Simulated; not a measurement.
# Te3S2: one candidate structure, part 2 of 2

Where does Te3S2 go from the start given, anti-tetradymite type (R-3m, No. 166)?

DFT PBE, scalar-relativistic, plane waves, PAW. The steps go on from the part before.

**4. The relaxation**

Input file input.yaml:

```yaml
crystal:
  lattice:
    - [2.1721492153, 1.2540909342, 7.9421948178]
    - [-2.1721492153, 1.2540909342, 7.9421948178]
    - [0.0, -2.5081818684, 7.9421948178]
  atoms:
    - { symbol: Te, position: [0.0, 0.0, 0.0] }
    - { symbol: Te, position: [0.2029583114, 0.2029583114, 0.2029583114] }
    - { symbol: Te, position: [0.7970416886, 0.7970416886, 0.7970416886] }
    - { symbol: S, position: [0.3911995691, 0.3911995691, 0.3911995691] }
    - { symbol: S, position: [0.6088004309, 0.6088004309, 0.6088004309] }
basis:
  ecutwfc: 420
kpoints:
  mp_grid: { grid: [12, 12, 12] }
hamiltonian:
  xc: pbe
scf:
  occupations: { method: gaussian, width: 0.1 }
output:
  forces: true
  stress: true
  eigenvalues: true
relax:
  adjacent_minimum: "off"
  f_tol: 0.01
  max_steps: 80
  cell: { stress_tol: 0.05 }
```

Started as:

```sh
$ dft run input.yaml --threads 1 --pin off --max-ram 2560MiB --backend cpu --events-out ev --progress --plain --runs-dir out
```

What it wrote:

```text
Warning: RAYON_NUM_THREADS=1 ignored (pool sized by the plan → 1); use --threads N
basis.fft_grid_basis auto: the FFT boxes are laid along the combinations [[1, 0, -1], [0, 1, -1], [0, 0, 1]] of the cell's own vectors, 4.344, 4.344 and 8.329 Å long. The dense box has 30×30×60 points. Along the cell's own vectors, as sized, it would have 60×60×60, 4.00 times as many. Of the 12 symmetry operations that the crystal satisfies within crystal.symmetry.tolerance (time reversal apart; of a slab, those that keep its plane) the dense box along the cell's own vectors carries 12, and the one as laid loses 8 of those. basis.fft_grid_basis: typed keeps the cell's own vectors: state it where this run's energies or levels are differenced outside the engine with another run's, or held beside a run that keeps those vectors.
[... 9 set-up lines as earlier in the session ...]
Crystal: 5 atoms, lattice volume = 129.811 Å³
Basis set: ecut = 420 eV, 2547 PW (Γ), FFT grids on a1−a3, a2−a3, a3, exchange–correlation on 60×60×120 points (8 copies of the dense FFT grid, shifted against one another)
Bands: 36, of which v1, the nominal top of the filled ones, is band 30 counted from 1 (29 counted from 0)
[... 1 set-up line as earlier in the session ...]
Space group: R-3m (ITA 166), of the structure as read, at distance tolerance 5.1e-5 Å
k-points: 189 of 1728
[... 8 set-up lines as earlier in the session ...]
SCF iter   1: F=—  HF=-22743.107180 eV  |F-HF|=—  |Δ(HF+E_count)|=         —  Δρ=2.64e-3  dr2=6.35e-2  ethr=1.77e-3  ⟨swp⟩=8.5  Hψ=29879  notcnv=0
preconditioner: auto → Kerker (q_TF=auto, 2.399 Å⁻¹)  [metal: Δε(μ)=0.008 eV  Ē_g=8.119 eV  σ=0.100 eV  W_gap=0.04  n_scr=30 (ndim 8)  ℏωp=17.9 eV  f_vac=0.002  D(μ)=2.66/eV (n_scr^D=16)]
SCF iter   2: F=—  HF=-22743.099368 eV  |F-HF|=—  |Δ(HF+E_count)|=   7.81e-3  Δρ=1.70e-3  dr2=3.05e-2  ethr=1.06e-4  ⟨swp⟩=1.8  Hψ=9003  notcnv=0
SCF iter   3: F=—  HF=-22743.096021 eV  |F-HF|=—  |Δ(HF+E_count)|=   3.35e-3  Δρ=4.80e-4  dr2=8.56e-4  ethr=5.08e-5  ⟨swp⟩=1.5  Hψ=6820  notcnv=0
SCF iter   4: F=—  HF=-22743.095808 eV  |F-HF|=—  |Δ(HF+E_count)|=   2.12e-4  Δρ=2.75e-4  dr2=1.75e-4  ethr=1.43e-6  ⟨swp⟩=3.0  Hψ=13785  notcnv=0
SCF iter   5: F=—  HF=-22743.095831 eV  |F-HF|=—  |Δ(HF+E_count)|=   2.30e-5  Δρ=9.43e-5  dr2=2.61e-5  ethr=2.92e-7  ⟨swp⟩=3.0  Hψ=13059  notcnv=0
SCF iter   6: F=—  HF=-22743.095823 eV  |F-HF|=—  |Δ(HF+E_count)|=   8.06e-6  Δρ=2.66e-5  dr2=1.60e-6  ethr=4.34e-8  ⟨swp⟩=2.0  Hψ=12361  notcnv=0
SCF iter   7: F=—  HF=-22743.095824 eV  |F-HF|=—  |Δ(HF+E_count)|=   4.41e-7  Δρ=8.81e-6  dr2=2.38e-7  ethr=2.67e-9  ⟨swp⟩=3.0  Hψ=12959  notcnv=0
SCF iter   8: F=-22743.095824 eV  HF=-22743.095824 eV  |F-HF|=2.07e-9  |Δ(HF+E_count)|=   8.20e-8  Δρ=3.40e-6  dr2=1.82e-8  ethr=1.67e-10  ⟨swp⟩=9.1  Hψ=29228  notcnv=0
SCF 1 converged in 8 iterations: F = -22743.095824 eV  dr2 = 1.82e-8
relax step   1: F+E_penalty+E_count = -22743.09582368 eV  Δ(F+E_penalty+E_count) = +0.000e0 eV  max|allowed force component| = 3.557e-2 eV/Å  Δτ_max = 0.0000 Å  P = -0.030 GPa  Ω = 129.811 Å³  (8 SCF iters, dr2 threshold 1.00e-7 eV, accepted)
Crystal: 5 atoms, lattice volume = 129.778 Å³
Basis set: ecut = 420 eV, 2535 PW (Γ), FFT grids on a1−a3, a2−a3, a3, exchange–correlation on 60×60×120 points (8 copies of the dense FFT grid, shifted against one another)
[... 2 set-up lines as earlier in the session ...]
iter 1 solved again at ethr=1.41e-6 eV; its pass at ethr=3.10e-3 eV (dr2=8.47e-4 eV) is discarded
SCF iter   1: F=—  HF=-22743.096553 eV  |F-HF|=—  |Δ(HF+E_count)|=         —  Δρ=5.20e-4  dr2=8.66e-4  ethr=1.41e-6  ⟨swp⟩=3.0  Hψ=34078  notcnv=0
preconditioner: auto → Kerker (q_TF=auto, 2.399 Å⁻¹)  [metal: Δε(μ)=0.005 eV  Ē_g=8.121 eV  σ=0.100 eV  W_gap=0.03  n_scr=30 (ndim 8)  ℏωp=17.9 eV  f_vac=0.001  D(μ)=2.63/eV (n_scr^D=16)]
SCF iter   2: F=—  HF=-22743.096477 eV  |F-HF|=—  |Δ(HF+E_count)|=   7.59e-5  Δρ=3.00e-4  dr2=3.57e-4  ethr=1.41e-6  ⟨swp⟩=1.0  Hψ=6804  notcnv=0
SCF iter   3: F=—  HF=-22743.096428 eV  |F-HF|=—  |Δ(HF+E_count)|=   4.86e-5  Δρ=4.81e-5  dr2=1.37e-5  ethr=5.94e-7  ⟨swp⟩=1.8  Hψ=7280  notcnv=0
SCF iter   4: F=—  HF=-22743.096404 eV  |F-HF|=—  |Δ(HF+E_count)|=   2.48e-5  Δρ=1.76e-5  dr2=1.18e-6  ethr=2.28e-8  ⟨swp⟩=2.0  Hψ=8775  notcnv=0
SCF iter   5: F=—  HF=-22743.096404 eV  |F-HF|=—  |Δ(HF+E_count)|=  2.51e-10  Δρ=8.82e-6  dr2=2.53e-7  ethr=1.97e-9  ⟨swp⟩=2.1  Hψ=12112  notcnv=0
SCF iter   6: F=-22743.096404 eV  HF=-22743.096404 eV  |F-HF|=1.24e-10  |Δ(HF+E_count)|=   4.49e-8  Δρ=2.59e-6  dr2=1.81e-8  ethr=1.32e-10  ⟨swp⟩=6.1  Hψ=27180  notcnv=0
SCF 2 converged in 6 iterations: F = -22743.096404 eV  dr2 = 1.81e-8
relax step   2: F+E_penalty+E_count = -22743.09640369 eV  Δ(F+E_penalty+E_count) = -5.800e-4 eV  max|allowed force component| = 4.240e-2 eV/Å  Δτ_max = 0.0160 Å  P = +0.058 GPa  Ω = 129.778 Å³  energy of the carried Pulay correction = +4.406e-6 eV  (6 SCF iters, dr2 threshold 7.91e-8 eV, accepted)
Crystal: 5 atoms, lattice volume = 129.854 Å³
iter 1 solved again at ethr=4.90e-7 eV; its pass at ethr=3.10e-3 eV (dr2=2.94e-4 eV) is discarded
SCF iter   1: F=—  HF=-22743.096901 eV  |F-HF|=—  |Δ(HF+E_count)|=         —  Δρ=2.07e-4  dr2=2.95e-4  ethr=4.90e-7  ⟨swp⟩=2.0  Hψ=32691  notcnv=0
preconditioner: auto → Kerker (q_TF=auto, 2.399 Å⁻¹)  [metal: Δε(μ)=0.004 eV  Ē_g=8.119 eV  σ=0.100 eV  W_gap=0.03  n_scr=30 (ndim 8)  ℏωp=17.8 eV  f_vac=0.001  D(μ)=2.63/eV (n_scr^D=16)]
SCF iter   2: F=—  HF=-22743.096884 eV  |F-HF|=—  |Δ(HF+E_count)|=   1.65e-5  Δρ=1.26e-4  dr2=1.36e-4  ethr=4.90e-7  ⟨swp⟩=1.0  Hψ=6804  notcnv=0
SCF iter   3: F=—  HF=-22743.096870 eV  |F-HF|=—  |Δ(HF+E_count)|=   1.38e-5  Δρ=2.63e-5  dr2=4.23e-6  ethr=2.27e-7  ⟨swp⟩=1.3  Hψ=6880  notcnv=0
SCF iter   4: F=—  HF=-22743.096841 eV  |F-HF|=—  |Δ(HF+E_count)|=   2.92e-5  Δρ=1.17e-5  dr2=3.39e-7  ethr=7.05e-9  ⟨swp⟩=2.0  Hψ=8692  notcnv=0
iter 5 did not close the SCF: its close was put off for the readings that it lacked (scf_convergence_deferred on its scf_iter line)
SCF iter   5: F=-22743.096841 eV  HF=-22743.096841 eV  |F-HF|=6.69e-10  |Δ(HF+E_count)|=   2.80e-8  Δρ=4.64e-6  dr2=6.61e-8  ethr=5.65e-10  ⟨swp⟩=2.0  Hψ=11597  notcnv=0
SCF iter   6: F=-22743.096841 eV  HF=-22743.096841 eV  |F-HF|=1.64e-9  |Δ(HF+E_count)|=   1.57e-8  Δρ=1.49e-6  dr2=4.99e-9  ethr=1.10e-10  ⟨swp⟩=3.8  Hψ=27452  notcnv=0
SCF 3 converged in 6 iterations: F = -22743.096841 eV  dr2 = 4.99e-9
relax step   3: F+E_penalty+E_count = -22743.09684136 eV  Δ(F+E_penalty+E_count) = -4.377e-4 eV  max|allowed force component| = 5.051e-3 eV/Å  Δτ_max = 0.0050 Å  P = +0.015 GPa  Ω = 129.854 Å³  energy of the carried Pulay correction = -5.938e-6 eV  (6 SCF iters, dr2 threshold 1.12e-7 eV, accepted)
Crystal: 5 atoms, lattice volume = 129.914 Å³
Basis set: ecut = 420 eV, 2541 PW (Γ), FFT grids on a1−a3, a2−a3, a3, exchange–correlation on 60×60×120 points (8 copies of the dense FFT grid, shifted against one another)
iter 1 solved again at ethr=6.58e-8 eV; its pass at ethr=3.10e-3 eV (dr2=3.95e-5 eV) is discarded
SCF iter   1: F=—  HF=-22743.096924 eV  |F-HF|=—  |Δ(HF+E_count)|=         —  Δρ=9.34e-5  dr2=4.31e-5  ethr=6.58e-8  ⟨swp⟩=3.0  Hψ=35351  notcnv=0
preconditioner: auto → Kerker (q_TF=auto, 2.399 Å⁻¹)  [metal: Δε(μ)=0.002 eV  Ē_g=8.118 eV  σ=0.100 eV  W_gap=0.01  n_scr=30 (ndim 8)  ℏωp=17.8 eV  f_vac=0.001  D(μ)=2.63/eV (n_scr^D=16)]
SCF iter   2: F=—  HF=-22743.096899 eV  |F-HF|=—  |Δ(HF+E_count)|=   2.51e-5  Δρ=5.70e-5  dr2=2.02e-5  ethr=6.58e-8  ⟨swp⟩=1.0  Hψ=6804  notcnv=0
SCF iter   3: F=—  HF=-22743.096894 eV  |F-HF|=—  |Δ(HF+E_count)|=   4.96e-6  Δρ=1.17e-5  dr2=6.64e-7  ethr=3.37e-8  ⟨swp⟩=1.2  Hψ=6919  notcnv=0
SCF iter   4: F=—  HF=-22743.096893 eV  |F-HF|=—  |Δ(HF+E_count)|=   7.00e-7  Δρ=4.26e-6  dr2=3.84e-8  ethr=1.11e-9  ⟨swp⟩=2.0  Hψ=8441  notcnv=0
iter 5 did not close the SCF: its close was put off for the readings that it lacked (scf_convergence_deferred on its scf_iter line)
SCF iter   5: F=-22743.096893 eV  HF=-22743.096893 eV  |F-HF|=1.05e-9  |Δ(HF+E_count)|=   7.52e-9  Δρ=1.61e-6  dr2=8.34e-9  ethr=6.39e-11  ⟨swp⟩=2.2  Hψ=11212  notcnv=0
SCF iter   6: F=-22743.096893 eV  HF=-22743.096893 eV  |F-HF|=1.75e-10  |Δ(HF+E_count)|=   3.27e-9  Δρ=5.03e-7  dr2=6.60e-10  ethr=1.39e-11  ⟨swp⟩=3.0  Hψ=24244  notcnv=0
SCF 4 converged in 6 iterations: F = -22743.096893 eV  dr2 = 6.60e-10
relax step   4: F+E_penalty+E_count = -22743.09689339 eV  Δ(F+E_penalty+E_count) = -5.203e-5 eV  max|allowed force component| = 3.706e-3 eV/Å  Δτ_max = 0.0009 Å  P = +0.003 GPa  Ω = 129.914 Å³  energy of the carried Pulay correction = -1.413e-5 eV  (6 SCF iters, dr2 threshold 8.45e-9 eV, accepted)
[... 1 set-up line as earlier in the session ...]
iter 1 solved again at ethr=8.20e-8 eV; its pass at ethr=3.10e-3 eV (dr2=4.92e-5 eV) is discarded
SCF iter   1: F=—  HF=-22743.096852 eV  |F-HF|=—  |Δ(HF+E_count)|=         —  Δρ=6.15e-5  dr2=1.07e-7  ethr=8.20e-8  ⟨swp⟩=4.3  Hψ=50511  notcnv=0
preconditioner: auto → Kerker (q_TF=auto, 2.399 Å⁻¹)  [metal: Δε(μ)=0.001 eV  Ē_g=8.118 eV  σ=0.100 eV  W_gap=0.01  n_scr=30 (ndim 8)  ℏωp=17.8 eV  f_vac=0.001  D(μ)=2.63/eV (n_scr^D=16)]
SCF iter   2: F=—  HF=-22743.096884 eV  |F-HF|=—  |Δ(HF+E_count)|=   3.14e-5  Δρ=3.12e-5  dr2=2.77e-8  ethr=1.78e-10  ⟨swp⟩=2.1  Hψ=11930  notcnv=0
SCF iter   3: F=—  HF=-22743.096903 eV  |F-HF|=—  |Δ(HF+E_count)|=   1.94e-5  Δρ=4.97e-7  dr2=2.11e-10  ethr=4.62e-11  ⟨swp⟩=2.0  Hψ=8686  notcnv=0
SCF iter   4: F=—  HF=-22743.096903 eV  |F-HF|=—  |Δ(HF+E_count)|=   1.95e-9  Δρ=1.99e-7  dr2=9.70e-11  ethr=1.00e-12  ⟨swp⟩=2.5  Hψ=10501  notcnv=0
iter 5 did not close the SCF: its close was put off for the readings that it lacked (scf_convergence_deferred on its scf_iter line)
SCF iter   5: F=-22743.096903 eV  HF=-22743.096903 eV  |F-HF|=0.00e0  |Δ(HF+E_count)|=  7.28e-11  Δρ=8.28e-8  dr2=2.16e-11  ethr=1.00e-12  ⟨swp⟩=1.0  Hψ=6804  notcnv=0
iter 6 did not close the SCF: its close was put off for the readings that it lacked (scf_convergence_deferred on its scf_iter line)
SCF iter   6: F=-22743.096903 eV  HF=-22743.096903 eV  |F-HF|=0.00e0  |Δ(HF+E_count)|=  7.28e-12  Δρ=4.16e-8  dr2=2.08e-12  ethr=1.00e-12  ⟨swp⟩=1.0  Hψ=6804  notcnv=0
iter 7 did not close the SCF: its close was put off for the readings that it lacked (scf_convergence_deferred on its scf_iter line)
SCF iter   7: F=-22743.096903 eV  HF=-22743.096903 eV  |F-HF|=3.64e-12  |Δ(HF+E_count)|=  3.64e-12  Δρ=7.01e-9  dr2=6.54e-14  ethr=1.00e-12  ⟨swp⟩=1.0  Hψ=6804  notcnv=0
iter 8 did not close the SCF: its close was put off for the readings that it lacked (scf_convergence_deferred on its scf_iter line)
SCF iter   8: F=-22743.096903 eV  HF=-22743.096903 eV  |F-HF|=3.64e-12  |Δ(HF+E_count)|=  7.28e-12  Δρ=2.23e-9  dr2=8.42e-15  ethr=1.00e-12  ⟨swp⟩=1.0  Hψ=6804  notcnv=0
SCF iter   9: F=-22743.096903 eV  HF=-22743.096903 eV  |F-HF|=7.28e-12  |Δ(HF+E_count)|=  3.64e-12  Δρ=8.41e-10  dr2=7.00e-16  ethr=1.00e-12  ⟨swp⟩=1.7  Hψ=15903  notcnv=0
SCF 5 converged in 9 iterations: F = -22743.096903 eV  dr2 = 7.00e-16
relax step   5: F+E_penalty+E_count = -22743.09690298 eV  Δ(F+E_penalty+E_count) = -9.584e-6 eV  max|allowed force component| = 3.699e-3 eV/Å  Δτ_max = 0.0000 Å  P = +0.003 GPa  Ω = 129.914 Å³  stress off target by 1.29e-2 GPa  SCF on the basis re-selected at this cell (its energy is not comparable with the rows above)  (9 SCF iters)
basis re-selected at this cell: Δ(F+E_penalty+E_count) = -9.584e-6 eV, ΔP = -0.000 GPa vs the last step (what re-selecting the basis moved, of the pressure what is left beyond the Pulay correction that the steps carried, after the strain that the cell walked since its last selection, with what the two solves' SCF thresholds leave and, on support functions, any second-order correction that the steps lacked; it is no measure of the basis error at this ecutwfc). This SCF's stress stands 1.29e-2 GPa from its target on what of the cell is left free (relax.cell.stress_tol is 5.00e-2 GPa) and its largest allowed force component is 3.70e-3 eV/Å (relax.f_tol is 1.00e-2 eV/Å): within both
SCF converged after 9 iterations
Free energy (F): -22743.096903 eV
Harris-Foulkes:  -22743.096903 eV  (|F-HF|=7.28e-12)
Internal energy: -22743.083738 eV  (E = F + TS)
E sigma→0 (E₀):  -22743.090321 eV
Entropy (-TS):   -0.013165 eV (-2.633 meV/atom)
Fermi energy:    9.494033 eV
--- Per-component energies (eV) ---
  E_band       = -751.074686
  E_kinetic    = 748.476888
  E_local      = -3845.013661  (includes V_loc(G=0)·N_el)
  E_nonlocal   = -873.846063
  E_hartree    = 2424.745004
  E_xc         = -564.782721
  E_vxc        = -484.079762  (∫ρ·V_xc dr)
  E_paw        = -15185.133478  (= ΣΔE_a)
  E_vpaw       = -1146.101546  (= ΣTr[D̂ρ^β])
  E_aug_tail   = -0.000551  (compensation charges beyond the density's cutoff)
  E_ewald      = -5447.529155
  E_smearing   = -0.013165  (= −TS)
  E_closure    = 0.000000  (closes the sum)
  Σ components = -22743.096903   (vs F -22743.096903, Δ=0.00e0)
--- Forces (eV/Å), atoms counted from 1 ---
  atom   1  Te    -0.00000000     0.00000000    -0.00000000
  atom   2  Te     0.00000000    -0.00000000    -0.00369893
  atom   3  Te     0.00000000     0.00000000     0.00369893
  atom   4  S      0.00000000    -0.00000000    -0.00118150
  atom   5  S      0.00000000     0.00000000     0.00118150
  max |Σ_I F_I| component: 3.62e-31 eV/Å
--- Stress (GPa, compression-positive) ---
       -0.001454       0.000000       0.000000
        0.000000      -0.001454      -0.000000
        0.000000      -0.000000       0.012907
  P = ⅓ Tr σ = 0.0033 GPa (0.033 kbar)
--- Band table (eV; the first three rows and the last of 189) ---
  k-point 0: bands = ["-28.4910", "-28.4910", "-28.4234", "-28.4234", "-28.4070", "-28.2443", "-28.2443", "-28.2247", "-28.2247", "-28.2215", "-28.1974", "-28.1974", "-28.1947", "-28.1655", "-28.1655", "-5.4605", "-3.8234", "-3.5453", "0.0284", "0.1466", "5.6981", "5.6981", "6.0538", "6.0538", "6.4032", "7.1786", "7.2993", "7.2993", "7.4820", "7.9833", "8.1906", "8.1906", "10.3980", "10.9338", "10.9338", "14.2864"]
  k-point 1: bands = ["-28.4910", "-28.4909", "-28.4235", "-28.4234", "-28.4070", "-28.2442", "-28.2431", "-28.2246", "-28.2242", "-28.2212", "-28.1978", "-28.1975", "-28.1949", "-28.1667", "-28.1655", "-5.4016", "-3.8127", "-3.4764", "-0.1146", "0.0933", "5.3744", "5.4356", "6.0464", "6.2765", "6.3003", "6.7333", "6.9208", "7.1678", "7.4543", "8.3565", "8.6876", "9.2483", "10.2605", "10.7025", "10.8072", "13.8094"]
  k-point 2: bands = ["-28.4910", "-28.4906", "-28.4236", "-28.4235", "-28.4069", "-28.2439", "-28.2397", "-28.2245", "-28.2226", "-28.2200", "-28.1990", "-28.1980", "-28.1954", "-28.1704", "-28.1657", "-5.2267", "-3.7679", "-3.2921", "-0.4962", "-0.0823", "4.9947", "5.0907", "5.3041", "5.8888", "6.2031", "6.4550", "6.8292", "7.2432", "8.0182", "9.1887", "9.5169", "9.8915", "10.1869", "10.4856", "10.5745", "13.1768"]
  k-point 188: bands = ["-28.4910", "-28.4910", "-28.4234", "-28.4234", "-28.4070", "-28.2443", "-28.2443", "-28.2247", "-28.2247", "-28.2215", "-28.1974", "-28.1974", "-28.1947", "-28.1655", "-28.1655", "-5.2487", "-4.6581", "-2.5081", "-0.9897", "0.7599", "5.7004", "5.7004", "6.2283", "6.2283", "6.4102", "6.7175", "6.7175", "6.8844", "7.2442", "9.2779", "9.3908", "9.5479", "9.5479", "9.6978", "9.6978", "14.0304"]
--- Relaxed structure (4 steps of the walk, 4 accepted, 1 SCFs on fresh bases) ---
  F+E_penalty+E_count = -22743.09690298 eV   max|allowed force component| = 3.699e-3 eV/Å   (the final SCF, on the basis selected at the relaxed cell)
  cell:  # Å, volume = 129.9140 Å³
    - [2.164858226292677, 1.2498814797074533, 8.002147743677437]
    - [-2.164858226292677, 1.2498814797074533, 8.002147743677437]
    - [-7.462336672949866e-33, -2.4997629594149067, 8.002147743677437]
  atoms:
    - { symbol: Te, position: [-2.0931787362085154e-20, -2.093178736208491e-20, -2.0931787362085154e-20] }
    - { symbol: Te, position: [0.20290075604175675, 0.20290075604175675, 0.20290075604175675] }
    - { symbol: Te, position: [0.7970992439582436, 0.7970992439582436, 0.7970992439582436] }
    - { symbol: S, position: [0.39161898493732666, 0.39161898493732666, 0.39161898493732666] }
    - { symbol: S, position: [0.6083810150626735, 0.6083810150626735, 0.6083810150626735] }
```

Wall time 4.5 min (1 thread of Arm Neoverse V1, shared host); peak memory 0.83 GiB.

Step by step:

| step | E - E(step 1) (eV/cell) | largest force component (eV/Å) | pressure (GPa) | volume (Å³) |
| --- | --- | --- | --- | --- |
| 1 | 0.0000 | 0.0356 | -0.03 | 129.81 |
| 2 | -0.0006 | 0.0424 | 0.06 | 129.78 |
| 3 | -0.0010 | 0.0051 | 0.02 | 129.85 |
| 4 | -0.0011 | 0.0037 | 0.00 | 129.91 |
| 5 | -0.0011 | 0.0037 | 0.00 | 129.91 |

Step 1 is the start. Step 5 repeats the geometry before it on a plane-wave basis chosen anew for that cell, so its energy need not be comparable with the rows above.

Lengths and angles in the start's conventional setting:

|  | before | after | change |
| --- | --- | --- | --- |
| a (Å) | 4.344 | 4.330 | -0.3 % |
| b (Å) | 4.344 | 4.330 | -0.3 % |
| c (Å) | 23.827 | 24.006 | +0.8 % |
| volume (Å³/atom) | 25.96 | 25.98 | +0.1 % |
| shortest distance (Å) | 2.862 | 2.865 | +0.1 % |
| space group (0.01 Å) | R-3m | R-3m | same |

The run keeps the 12 symmetry operations of the start, so it could not have lowered the symmetry.

**5. Changed: mp_grid.shift [0.5, 0.5, 0.5], preconditioner none**

Input file input.yaml:

```yaml
crystal:
  lattice:
    - [2.1648582263, 1.2498814797, 8.0021477437]
    - [-2.1648582263, 1.2498814797, 8.0021477437]
    - [0.0, -2.4997629594, 8.0021477437]
  atoms:
    - { symbol: Te, position: [0.0, 0.0, 0.0] }
    - { symbol: Te, position: [0.202900756, 0.202900756, 0.202900756] }
    - { symbol: Te, position: [0.797099244, 0.797099244, 0.797099244] }
    - { symbol: S, position: [0.3916189849, 0.3916189849, 0.3916189849] }
    - { symbol: S, position: [0.6083810151, 0.6083810151, 0.6083810151] }
basis:
  ecutwfc: 420
kpoints:
  mp_grid: { grid: [12, 12, 12], shift: [0.5, 0.5, 0.5] }
hamiltonian:
  xc: pbe
scf:
  occupations: { method: gaussian, width: 0.1 }
  mixing: { preconditioner: none }
output:
  forces: true
  eigenvalues: true
  stress: true
```

Started as:

```sh
$ dft run input.yaml --threads 1 --pin off --max-ram 2560MiB --backend cpu --events-out ev --progress --plain --runs-dir out
```

What it wrote, shortened:

```text
Warning: RAYON_NUM_THREADS=1 ignored (pool sized by the plan → 1); use --threads N
[...]
[... 4 set-up lines as earlier in the session ...]
[...]
Crystal: 5 atoms, lattice volume = 129.914 Å³
Basis set: ecut = 420 eV, 2541 PW (Γ), FFT grids on a1−a3, a2−a3, a3, exchange–correlation on 60×60×120 points (8 copies of the dense FFT grid, shifted against one another)
Bands: 36, of which v1, the nominal top of the filled ones, is band 30 counted from 1 (29 counted from 0)
[... 2 set-up lines as earlier in the session ...]
k-points: 182 of 1728
[...]
SCF iter   1: F=—  HF=-22743.107881 eV  |F-HF|=—  |Δ(HF+E_count)|=         —  Δρ=2.64e-3  dr2=6.31e-2  ethr=1.77e-3  ⟨swp⟩=8.5  Hψ=28615  notcnv=0
[...]
SCF iter   7: F=-22743.096665 eV  HF=-22743.096665 eV  |F-HF|=6.12e-8  |Δ(HF+E_count)|=   1.63e-6  Δρ=8.78e-6  dr2=7.37e-8  ethr=1.67e-10  ⟨swp⟩=7.2  Hψ=33524  notcnv=0
[...]
SCF converged after 7 iterations
Free energy (F): -22743.096665 eV
[...]
E sigma→0 (E₀):  -22743.089729 eV
Entropy (-TS):   -0.013872 eV (-2.774 meV/atom)
Fermi energy:    9.494403 eV
[...]
--- Forces (eV/Å), atoms counted from 1 ---
  atom   1  Te    -0.00000000     0.00000000     0.00000000
  atom   2  Te    -0.00000000     0.00000000    -0.00299246
  atom   3  Te     0.00000000    -0.00000000     0.00299246
  atom   4  S     -0.00000000    -0.00000000    -0.00166260
  atom   5  S      0.00000000     0.00000000     0.00166260
[...]
--- Stress (GPa, compression-positive) ---
        0.003789       0.000000       0.000000
        0.000000       0.003789      -0.000000
        0.000000      -0.000000       0.001203
  P = ⅓ Tr σ = 0.0029 GPa (0.029 kbar)
--- Band table (eV; the first three rows and the last of 182) ---
[...]
```

It took 48 s on 1 thread of Arm Neoverse V1, shared host; peak memory 0.76 GiB.

| run | ending | energy change | pressure (GPa) | gap (eV) | force (eV/Å) | cycles | time |
| --- | --- | --- | --- | --- | --- | --- | --- |
| step 4 | converged | 0 | 0.0 | 0.00 | 0.00 | - | 4.5 min |
| variant | converged | 0.0 meV/atom | 0.0 | 0.00 | 0.00 | 7 | 48 s |

Changing the k-point mesh and mixing hardly moves the energy: 0.0 meV/atom.

**6. Results**

This closing draws on all 2 parts. Changes of volume or cell count from the first structure of part 1.

Formation energies count from the elements, computed with the same settings in runs not shown here.

| quantity | value |
| --- | --- |
| cell (conventional) | a = 4.330 Å, b = 4.330 Å, c = 24.006 Å, α = 90.00°, β = 90.00°, γ = 120.00° |
| space group | R-3m (No. 166) |
| volume | 25.98 Å³/atom |
| gap on the mesh | none (metal) |
| formation energy from the elements | +0.181 eV/atom |

**Reading.** The space group stayed R-3m, and from the first guess the volume went from 28.56 to 25.98 Å³/atom. The formation energy of +0.18 eV/atom is positive, so the elements lie lower than this structure; another structure of the compound can lie lower. Spin-orbit coupling is left out for Te.
